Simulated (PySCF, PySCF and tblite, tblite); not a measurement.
**C6H7NSe: a path driven as rotation about a bond, and NMR exchange**

How fast is rotation about a bond in C6H7NSe (`Nc1cccc([SeH])c1`), and when do the exchanging lines merge?

Computed with tblite 0.8.0 (tight binding) and PySCF 2.14.0 (DFT, with response routines of our own); each step states its level. Atoms count from 0 throughout.

## 1. The molecule as given

15 atoms, charge 0, multiplicity 1; geometry from: force field or distance geometry start.

Bonds of the start (Å): C1–C2 1.39, C1–C7 1.39, C2–C3 1.41, C2–H10 1.08, C3–C4 1.40, C3–H11 1.07, C4–C5 1.40, C4–H12 1.08, C5–C7 1.41, C5–Se6 1.92, C7–H14 1.07, N0–C1 1.45, N0–H8 1.04, N0–H9 1.05, Se6–H13 1.54.

## 2. GFN2-xTB relaxation, start minimum

Job settings and geometry (Å):

```
{"job": {"xc": "GFN2-xTB", "basis": "xTB", "kind": "relax"}, "charge": 0, "multiplicity": 1}
N      0.114600     0.081400     1.476300
C     -0.931100     0.229500     0.487900
C     -1.555000     1.457700     0.320300
C     -2.574400     1.605200    -0.649700
C     -2.951900     0.500200    -1.415400
C     -2.323400    -0.734400    -1.250300
Se    -2.836800    -2.235000    -2.324000
C     -1.301500    -0.867700    -0.284800
H      0.591800    -0.835200     1.620400
H      0.392700     0.894100     2.072000
H     -1.282700     2.314600     0.915500
H     -3.067500     2.549900    -0.775900
H     -3.738200     0.615000    -2.152400
H     -3.887000    -2.638000    -1.278600
H     -0.824500    -1.822100    -0.154400
```

Launch:

```sh
$ OMP_NUM_THREADS=1 python ens_run.py task.json out
```

The driver reads the study from task.json and runs its stages one after another.

Log:

```text
step      E/eV     max force
  0    -611.54837    2.796
  1    -611.75515    1.195
  2    -611.83441    0.657
  3    -611.85893    0.328
  4    -611.86520    0.217
  5    -611.87104    0.195
  6    -611.87506    0.169
  7    -611.87797    0.139
  8    -611.87943    0.142
  9    -611.88051    0.112
 10    -611.88117    0.057
 11    -611.88149    0.038
 12    -611.88164    0.037
 13    -611.88179    0.037
 14    -611.88196    0.033
 15    -611.88209    0.028
 16    -611.88218    0.022
 17    -611.88227    0.025
 18    -611.88239    0.030
 19    -611.88252    0.026
 20    -611.88262    0.027
 21    -611.88269    0.026
 22    -611.88276    0.026
 23    -611.88287    0.031
 24    -611.88303    0.034
 25    -611.88320    0.033
 26    -611.88338    0.041
 27    -611.88370    0.059
 28    -611.88448    0.106
 29    -611.88536    0.164
 30    -611.88722    0.155
 31    -611.88977    0.095
 32    -611.89070    0.114
 33    -611.89156    0.079
 34    -611.89211    0.072
 35    -611.89324    0.080
 36    -611.89399    0.079
 37    -611.89487    0.087
 38    -611.89570    0.067
 39    -611.89644    0.073
 40    -611.89690    0.052
 41    -611.89722    0.046
 42    -611.89748    0.045
 43    -611.89777    0.048
 44    -611.89807    0.075
 45    -611.89833    0.033
 46    -611.89851    0.031
 47    -611.89865    0.030
 48    -611.89881    0.040
 49    -611.89901    0.035
 50    -611.89922    0.039
 51    -611.89942    0.037
 52    -611.89961    0.033
 53    -611.89980    0.037
 54    -611.89994    0.029
 55    -611.90004    0.033
 56    -611.90014    0.030
 57    -611.90024    0.029
 58    -611.90035    0.028
 59    -611.90047    0.028
 60    -611.90063    0.039
 61    -611.90089    0.061
 62    -611.90149    0.090
 63    -611.90263    0.130
 64    -611.90438    0.133
 65    -611.91002    0.215
 66    -611.91234    0.161
 67    -611.91319    0.613
 68    -611.92099    0.170
 69    -611.92487    0.194
 70    -611.92803    0.583
 71    -611.93393    0.181
 72    -611.93721    0.175
 73    -611.94494    0.470
 74    -611.95263    0.158
 75    -611.96021    0.146
 76    -611.96405    0.351
 77    -611.96870    0.167
 78    -611.97249    0.187
 79    -611.97570    0.502
 80    -611.98530    0.268
 81    -611.98872    0.164
 82    -611.99019    0.202
 83    -611.99174    0.089
 84    -611.99294    0.100
 85    -611.99614    0.096
 86    -611.99713    0.051
 87    -611.99753    0.045
 88    -611.99779    0.041
 89    -611.99807    0.041
 90    -611.99843    0.050
 91    -611.99893    0.045
 92    -611.99938    0.046
 93    -611.99968    0.046
 94    -611.99991    0.047
 95    -612.00018    0.051
 96    -612.00054    0.045
 97    -612.00090    0.043
 98    -612.00119    0.033
 99    -612.00139    0.032
100    -612.00155    0.026
101    -612.00171    0.029
102    -612.00186    0.027
103    -612.00199    0.031
104    -612.00208    0.025
105    -612.00214    0.015
106    -612.00218    0.011
107    -612.00220    0.009
108    -612.00221    0.009
109    -612.00222    0.007
110    -612.00223    0.007
111    -612.00224    0.006
112    -612.00225    0.006
113    -612.00225    0.007
114    -612.00225    0.006
115    -612.00226    0.005
116    -612.00226    0.005
117    -612.00227    0.006
118    -612.00227    0.007
119    -612.00228    0.006
120    -612.00228    0.006
121    -612.00228    0.005
122    -612.00229    0.004
123    -612.00229    0.003
124    -612.00229    0.002
```

Relaxing gained 0.454 eV and moved the atoms by 0.45 Å on average (rms).

## 3. Relaxed scan, rotation

Job settings and geometry (Å):

```
{"job": {"xc": "GFN2-xTB", "basis": "xTB", "coordinate": [["t", [4, 5, 6, 13], 0.5], ["t", [7, 5, 6, 13], 0.5]], "kind": "drive"}, "charge": 0, "multiplicity": 1}
N      0.292425     0.225455     1.305351
C     -0.832186     0.248552     0.512031
C     -1.517717     1.443189     0.280045
C     -2.601763     1.471598    -0.573986
C     -3.034083     0.323699    -1.214632
C     -2.355745    -0.864095    -0.984462
Se    -2.900518    -2.498598    -1.831289
C     -1.267606    -0.909126    -0.131108
H      0.585586    -0.672576     1.652989
H      0.407729     0.990261     1.949462
H     -1.189383     2.345658     0.774567
H     -3.123296     2.402138    -0.743614
H     -3.884510     0.351888    -1.880588
H     -4.004673    -1.898520    -2.545304
H     -0.749023    -1.844314     0.037414
```

Log:

```text
point  coordinate     E/eV
  0    104.700     -611.99536
  1    119.600     -611.97693
  2    134.600     -611.95190
  3    149.600     -611.92684
  4    164.700     -611.90847
  5    179.800     -611.90142
  6    194.900     -611.90704
  7    210.000     -611.92371
  8    225.000     -611.94692
  9    240.000     -611.97011
 10    254.900     -611.98698
 11    269.800     -611.99271
```

The highest point is number 5, 2.2 kcal/mol above the first.

## 4. Nudged elastic band, leg 1

The job, as its differences from that of step 3:

```diff
@@ -1,2 +1,2 @@
-{"job": {"xc": "GFN2-xTB", "basis": "xTB", "coordinate": [["t", [4, 5, 6, 13], 0.5], ["t", [7, 5, 6, 13], 0.5]], "kind": "drive"}, "charge": 0, "multiplicity": 1}
+{"job": {"xc": "GFN2-xTB", "basis": "xTB", "kind": "neb"}, "charge": 0, "multiplicity": 1}
 N      0.292425     0.225455     1.305351
```

Log:

```text
image   E - E0 / eV
  0       0.0000
  1       0.0295
  2       0.0793
  3       0.1005
  4       0.0766
  5       0.0310
  6       0.0092
```

The highest point is number 3, 2.3 kcal/mol above the first.

## 5. Saddle search, leg 1

Job settings and geometry (Å):

```
{"job": {"xc": "GFN2-xTB", "basis": "xTB", "kind": "saddle"}, "charge": 0, "multiplicity": 1}
N      2.062493     0.087400     1.372650
C      0.873162     0.166663     0.684380
C      0.241942     1.397342     0.490017
C     -0.918136     1.482764    -0.253212
C     -1.477883     0.351694    -0.822892
C     -0.846593    -0.867496    -0.640164
Se    -1.637140    -2.474027    -1.402339
C      0.309946    -0.973115     0.108177
H      2.325794    -0.819593     1.719876
H      2.278722     0.854696     1.986675
H      0.670677     2.285187     0.932857
H     -1.396246     2.441473    -0.388404
H     -2.388437     0.413219    -1.398355
H     -0.880122    -2.410510    -2.636276
H      0.781821    -1.935697     0.247008
```

Log:

```text
step      E/eV     max force
  0    -611.90174   0.0277
  1    -611.90204   0.0058
  2    -611.90204   0.0000
lowest wavenumbers (cm-1): -158.2 142.1 180.4 207.4 277.9 367.6
```

Point group C1; 1 imaginary mode, 158i cm⁻¹, carried by H13. Steps downhill from it reached both ends.

## 6. Shieldings, start: PBE0/pcSseg-1

Job settings and geometry (Å):

```
{"job": {"kind": "nmr", "xc": "PBE0", "basis": "pcSseg-1", "pop": false}, "charge": 0, "multiplicity": 1}
N      0.292425     0.225455     1.305351
C     -0.832186     0.248552     0.512031
C     -1.517717     1.443189     0.280045
C     -2.601763     1.471598    -0.573986
C     -3.034083     0.323699    -1.214632
C     -2.355745    -0.864095    -0.984462
Se    -2.900518    -2.498598    -1.831289
C     -1.267606    -0.909126    -0.131108
H      0.585586    -0.672576     1.652989
H      0.407729     0.990261     1.949462
H     -1.189383     2.345658     0.774567
H     -3.123296     2.402138    -0.743614
H     -3.884510     0.351888    -1.880588
H     -4.004673    -1.898520    -2.545304
H     -0.749023    -1.844314     0.037414
```

Log:

```text
coarse grid: 60840 points
cycle   1  E = -2688.1824692510  dE =  4.491e-01  |g| = 7.716e-01  |ddm| = 4.107e+00
cycle   2  E = -2688.1790551708  dE =  3.414e-03  |g| = 5.919e-01  |ddm| = 1.067e+00
cycle   3  E = -2688.2338543375  dE = -5.480e-02  |g| = 1.429e-01  |ddm| = 6.323e-01
cycle   4  E = -2688.2385554436  dE = -4.701e-03  |g| = 4.911e-02  |ddm| = 2.022e-01
cycle   5  E = -2688.2391698207  dE = -6.144e-04  |g| = 1.509e-02  |ddm| = 6.332e-02
cycle   6  E = -2688.2392314687  dE = -6.165e-05  |g| = 2.853e-03  |ddm| = 1.999e-02
cycle   7  E = -2688.2392333563  dE = -1.888e-06  |g| = 1.380e-03  |ddm| = 4.267e-03
final grid: 128920 points
cycle   8  E = -2688.2392785720  dE =  7.947e-07  |g| = 2.237e-03  |ddm| = 4.386e-03
cycle   9  E = -2688.2392756336  dE =  2.938e-06  |g| = 3.965e-03  |ddm| = 5.673e-03
cycle  10  E = -2688.2392798295  dE = -4.196e-06  |g| = 3.589e-04  |ddm| = 3.898e-03
cycle  11  E = -2688.2392798582  dE = -2.864e-08  |g| = 3.177e-05  |ddm| = 3.087e-04
cycle  12  E = -2688.2392798584  dE = -1.992e-10  |g| = 7.389e-06  |ddm| = 3.359e-05
converged SCF energy = -2688.2392798584

GIAO shielding tensors (ppm)
atom      isotropic    diamagn.    paramagn.     s11        s22        s33       span
  0 N      191.426     321.295    -129.869    158.164    161.529    254.586     96.422
  1 C       34.712     250.351    -215.639    -55.089      7.023    152.203    207.291
  2 C       73.759     252.630    -178.871    -10.746     66.155    165.869    176.615
  3 C       51.356     253.250    -201.894    -58.174     39.952    172.291    230.465
  4 C       64.039     250.502    -186.464    -32.567     73.405    151.278    183.845
  5 C       40.860     259.147    -218.287    -49.926     27.483    145.024    194.950
  6 Se    1629.688    2994.956   -1365.268   1161.705   1369.356   2358.003   1196.298
  7 C       72.740     252.439    -179.699    -12.795     75.197    155.819    168.615
  8 H       28.333      33.368      -5.035     21.261     27.674     36.064     14.803
  9 H       28.341      32.626      -4.285     21.418     26.984     36.622     15.204
 10 H       25.350      31.653      -6.303     21.748     25.883     28.419      6.671
 11 H       24.549      28.649      -4.100     21.438     25.256     26.953      5.516
 12 H       25.077      31.449      -6.372     20.377     24.542     30.311      9.934
 13 H       28.378      29.784      -1.406     19.087     26.158     39.889     20.802
 14 H       25.195      32.306      -7.110     20.035     23.524     32.028     11.992
```

Wall time 29 s (1 thread of INTEL XEON PLATINUM 8581C at 2.10GHz, shared host).

Key values: HOMO -5.88 eV, LUMO -0.14 eV; dipole 2.06 D.

## 7. Shieldings, saddle of leg 1: PBE0/pcSseg-1

Job settings and geometry (Å):

```
{"job": {"kind": "nmr", "xc": "PBE0", "basis": "pcSseg-1", "pop": false}, "charge": 0, "multiplicity": 1}
N      2.061537     0.086398     1.372392
C      0.870936     0.167217     0.687003
C      0.240382     1.397751     0.489831
C     -0.918338     1.481891    -0.255739
C     -1.478403     0.349828    -0.823694
C     -0.848056    -0.868941    -0.635430
Se    -1.624748    -2.480010    -1.401888
C      0.305966    -0.973881     0.115712
H      2.329209    -0.822531     1.712142
H      2.286534     0.853406     1.984123
H      0.669023     2.286197     0.930941
H     -1.396245     2.440592    -0.393685
H     -2.388183     0.409701    -1.400626
H     -0.884041    -2.390907    -2.642950
H      0.774428    -1.936712     0.261867
```

Log:

```text
coarse grid: 60840 points
cycle   1  E = -2688.1862456315  dE =  4.220e-01  |g| = 7.603e-01  |ddm| = 4.109e+00
cycle   2  E = -2688.1868883532  dE = -6.427e-04  |g| = 5.595e-01  |ddm| = 1.002e+00
cycle   3  E = -2688.2337036863  dE = -4.682e-02  |g| = 1.470e-01  |ddm| = 5.967e-01
cycle   4  E = -2688.2383119223  dE = -4.608e-03  |g| = 6.101e-02  |ddm| = 2.107e-01
cycle   5  E = -2688.2392881205  dE = -9.762e-04  |g| = 1.359e-02  |ddm| = 7.459e-02
cycle   6  E = -2688.2393392288  dE = -5.111e-05  |g| = 2.281e-03  |ddm| = 2.000e-02
cycle   7  E = -2688.2393402395  dE = -1.011e-06  |g| = 1.481e-03  |ddm| = 3.999e-03
final grid: 128920 points
cycle   8  E = -2688.2393796948  dE =  1.332e-06  |g| = 2.661e-03  |ddm| = 4.994e-03
cycle   9  E = -2688.2393745974  dE =  5.097e-06  |g| = 5.023e-03  |ddm| = 7.750e-03
cycle  10  E = -2688.2393816279  dE = -7.031e-06  |g| = 2.769e-04  |ddm| = 5.199e-03
cycle  11  E = -2688.2393816434  dE = -1.552e-08  |g| = 3.305e-05  |ddm| = 2.251e-04
cycle  12  E = -2688.2393816437  dE = -2.383e-10  |g| = 8.304e-06  |ddm| = 3.869e-05
converged SCF energy = -2688.2393816437

GIAO shielding tensors (ppm)
atom      isotropic    diamagn.    paramagn.     s11        s22        s33       span
  0 N      191.496     316.874    -125.378    158.384    161.647    254.459     96.075
  1 C       34.754     253.985    -219.231    -54.817      7.966    151.112    205.929
  2 C       69.878     253.202    -183.325    -17.814     61.082    166.365    184.179
  3 C       51.680     253.761    -202.081    -57.706     39.883    172.864    230.569
  4 C       54.968     249.802    -194.833    -43.766     55.748    152.922    196.688
  5 C       50.893     257.842    -206.949    -50.058     51.327    151.409    201.466
  6 Se    1683.119    2995.812   -1312.693   1087.623   1631.987   2329.748   1242.125
  7 C       60.009     250.621    -190.611    -23.914     65.104    138.838    162.751
  8 H       28.252      31.541      -3.289     21.147     27.640     35.969     14.822
  9 H       28.291      31.025      -2.734     21.260     26.991     36.621     15.361
 10 H       25.056      31.760      -6.705     21.328     25.373     28.465      7.137
 11 H       24.379      30.138      -5.758     21.077     25.159     26.902      5.826
 12 H       24.418      31.239      -6.821     19.762     23.786     29.707      9.945
 13 H       27.976      28.836      -0.861     19.398     24.694     39.835     20.438
 14 H       24.488      32.467      -7.978     19.085     22.876     31.503     12.418
```

Run time: 28 s. Hardware: 1 thread of INTEL XEON PLATINUM 8581C at 2.10GHz, shared host.

In short: HOMO -6.10 eV, LUMO -0.45 eV; dipole 2.74 D.

## 8. Shieldings, end: PBE0/pcSseg-1

Job settings and geometry (Å):

```
{"job": {"kind": "nmr", "xc": "PBE0", "basis": "pcSseg-1", "pop": false}, "charge": 0, "multiplicity": 1}
N      0.309754     0.118079     1.023582
C     -0.893142     0.250707     0.365434
C     -1.563587     1.475580     0.346972
C     -2.731643     1.621781    -0.374394
C     -3.259604     0.560341    -1.087283
C     -2.595435    -0.658030    -1.069782
Se    -3.354106    -2.114593    -2.062910
C     -1.424619    -0.820574    -0.351952
H      0.607539    -0.818483     1.241577
H      0.512943     0.803219     1.732496
H     -1.157174     2.308654     0.901808
H     -3.240613     2.574295    -0.379832
H     -4.175799     0.671116    -1.649973
H     -2.306303    -3.053201    -1.723999
H     -0.912743    -1.774114    -0.343536
```

Log:

```text
coarse grid: 60840 points
cycle   1  E = -2688.1816277620  dE =  4.483e-01  |g| = 7.725e-01  |ddm| = 4.105e+00
cycle   2  E = -2688.1765865745  dE =  5.041e-03  |g| = 5.962e-01  |ddm| = 1.064e+00
cycle   3  E = -2688.2328434482  dE = -5.626e-02  |g| = 1.519e-01  |ddm| = 6.509e-01
cycle   4  E = -2688.2381481257  dE = -5.305e-03  |g| = 5.831e-02  |ddm| = 2.148e-01
cycle   5  E = -2688.2390097403  dE = -8.616e-04  |g| = 1.455e-02  |ddm| = 6.951e-02
cycle   6  E = -2688.2390693887  dE = -5.965e-05  |g| = 3.003e-03  |ddm| = 2.165e-02
cycle   7  E = -2688.2390715374  dE = -2.149e-06  |g| = 1.444e-03  |ddm| = 4.762e-03
final grid: 128920 points
cycle   8  E = -2688.2390866753  dE =  9.834e-07  |g| = 2.402e-03  |ddm| = 3.806e-03
cycle   9  E = -2688.2390829856  dE =  3.690e-06  |g| = 4.367e-03  |ddm| = 6.398e-03
cycle  10  E = -2688.2390881737  dE = -5.188e-06  |g| = 3.458e-04  |ddm| = 4.343e-03
cycle  11  E = -2688.2390881994  dE = -2.572e-08  |g| = 3.435e-05  |ddm| = 2.879e-04
cycle  12  E = -2688.2390881996  dE = -2.356e-10  |g| = 8.557e-06  |ddm| = 3.737e-05
converged SCF energy = -2688.2390881996

GIAO shielding tensors (ppm)
atom      isotropic    diamagn.    paramagn.     s11        s22        s33       span
  0 N      191.390     322.289    -130.899    158.102    161.138    254.931     96.829
  1 C       34.512     250.479    -215.967    -55.396      7.724    151.208    206.603
  2 C       73.714     252.386    -178.672    -10.657     66.009    165.791    176.448
  3 C       51.607     252.690    -201.083    -58.120     39.155    173.786    231.906
  4 C       66.987     250.090    -183.102    -33.113     64.883    169.191    202.304
  5 C       41.031     257.449    -216.417    -49.853     27.805    145.142    194.995
  6 Se    1624.297    2994.810   -1370.513   1154.154   1359.484   2359.252   1205.098
  7 C       69.907     252.376    -182.469    -12.467     83.357    138.831    151.298
  8 H       28.381      34.034      -5.653     21.339     27.795     36.008     14.669
  9 H       28.383      33.204      -4.821     21.472     27.013     36.663     15.191
 10 H       25.342      31.671      -6.329     21.739     25.857     28.429      6.690
 11 H       24.457      28.379      -3.922     21.342     25.281     26.749      5.407
 12 H       25.082      29.695      -4.613     20.590     24.407     30.249      9.659
 13 H       28.429      27.792       0.636     19.068     26.616     39.602     20.533
 14 H       25.161      33.602      -8.441     19.746     23.595     32.142     12.396
```

Wall time 29 s (1 thread of INTEL XEON PLATINUM 8581C at 2.10GHz, shared host).

Key values: HOMO -5.88 eV, LUMO -0.15 eV; dipole 2.82 D.

## 9. Barriers, rates and exchange

Job settings and geometry (Å):

```
{"job": {"smiles": "Nc1cccc([SeH])c1", "charge": 0, "mult": 1, "motion": "rotation", "what": "aryl ether", "atoms": [5, 6], "drives": [{"terms": [["t", [4, 5, 6, 13], 0.5], ["t", [7, 5, 6, 13], 0.5]], "by": 180, "n": 12}], "study": "path", "level": {"kind": "nmr", "xc": "PBE0", "basis": "pcSseg-1"}, "fields": [500, 600, 900], "first": 2, "seed": 425, "kind": "path"}, "charge": 0, "multiplicity": 1}
N      0.292425     0.225455     1.305351
C     -0.832186     0.248552     0.512031
C     -1.517717     1.443189     0.280045
C     -2.601763     1.471598    -0.573986
C     -3.034083     0.323699    -1.214632
C     -2.355745    -0.864095    -0.984462
Se    -2.900518    -2.498598    -1.831289
C     -1.267606    -0.909126    -0.131108
H      0.585586    -0.672576     1.652989
H      0.407729     0.990261     1.949462
H     -1.189383     2.345658     0.774567
H     -3.123296     2.402138    -0.743614
H     -3.884510     0.351888    -1.880588
H     -4.004673    -1.898520    -2.545304
H     -0.749023    -1.844314     0.037414
```

Log:

```text
stationary points (kcal/mol above the start)
  n  kind          group   xTB      DFT    lowest mode
  0  minimum      C1       0.00     0.00     148.1
  1  saddle       C1       2.31    -0.04    -158.2
  2  minimum      C1       0.21     0.11     144.3

GFN2-xTB energies: T/K, barrier G, reaction G (kcal/mol), k forward, k back (1/s)
 150.00     2.11     0.19   2.62e+09   4.97e+09
 200.00     2.18     0.19   1.74e+10   2.79e+10
 250.00     2.26     0.19   5.48e+10   7.97e+10
 298.15     2.36     0.18   1.15e+11   1.58e+11
 350.00     2.48     0.18   2.06e+11   2.67e+11
 400.00     2.61     0.18   3.12e+11   3.91e+11
 500.00     2.90     0.18   5.61e+11    6.7e+11

PBE0/pcSseg-1 + D3(BJ) energies: T/K, barrier G, reaction G (kcal/mol), k forward, k back (1/s)
 150.00    -0.24     0.09   6.95e+12   9.46e+12
 200.00    -0.17     0.09   6.43e+12   8.06e+12
 250.00    -0.09     0.09    6.2e+12    7.4e+12
 298.15     0.01     0.09   6.09e+12   7.04e+12
 350.00     0.13     0.08   6.03e+12    6.8e+12
 400.00     0.26     0.08   5.99e+12   6.65e+12
 500.00     0.55     0.08   5.96e+12   6.46e+12
```

Barriers by level (kcal/mol; entropies in cal/(mol K)). Zero-point and thermal terms come from xTB in every row. ΔG‡ leaves symmetry out; the rate counts one path; effective ΔG‡, where given, is the barrier that would give that rate by Eyring's equation alone:

| level | ΔE‡ | with zero-point | ΔH‡ | ΔS‡ | ΔG‡ (298 K) | ΔE of reaction | k at 298 K (1/s) | effective ΔG‡ |
| --- | --- | --- | --- | --- | --- | --- | --- | --- |
| GFN2-xTB | 2.31 | 2.05 | 1.69 | -2.3 | 2.36 | 0.21 | 1.2e+11 | 2.36 |
| PBE0/pcSseg-1 + D3(BJ) | -0.04 | -0.30 | -0.66 | -2.3 | 0.01 | 0.11 | – | – |

Where the barrier is not positive, the rates in the log have no meaning.

[end of part 1 of 2]

Hardware used for the timed runs behind this: one thread of Intel Xeon Platinum 8581C. The machines were shared with other jobs.
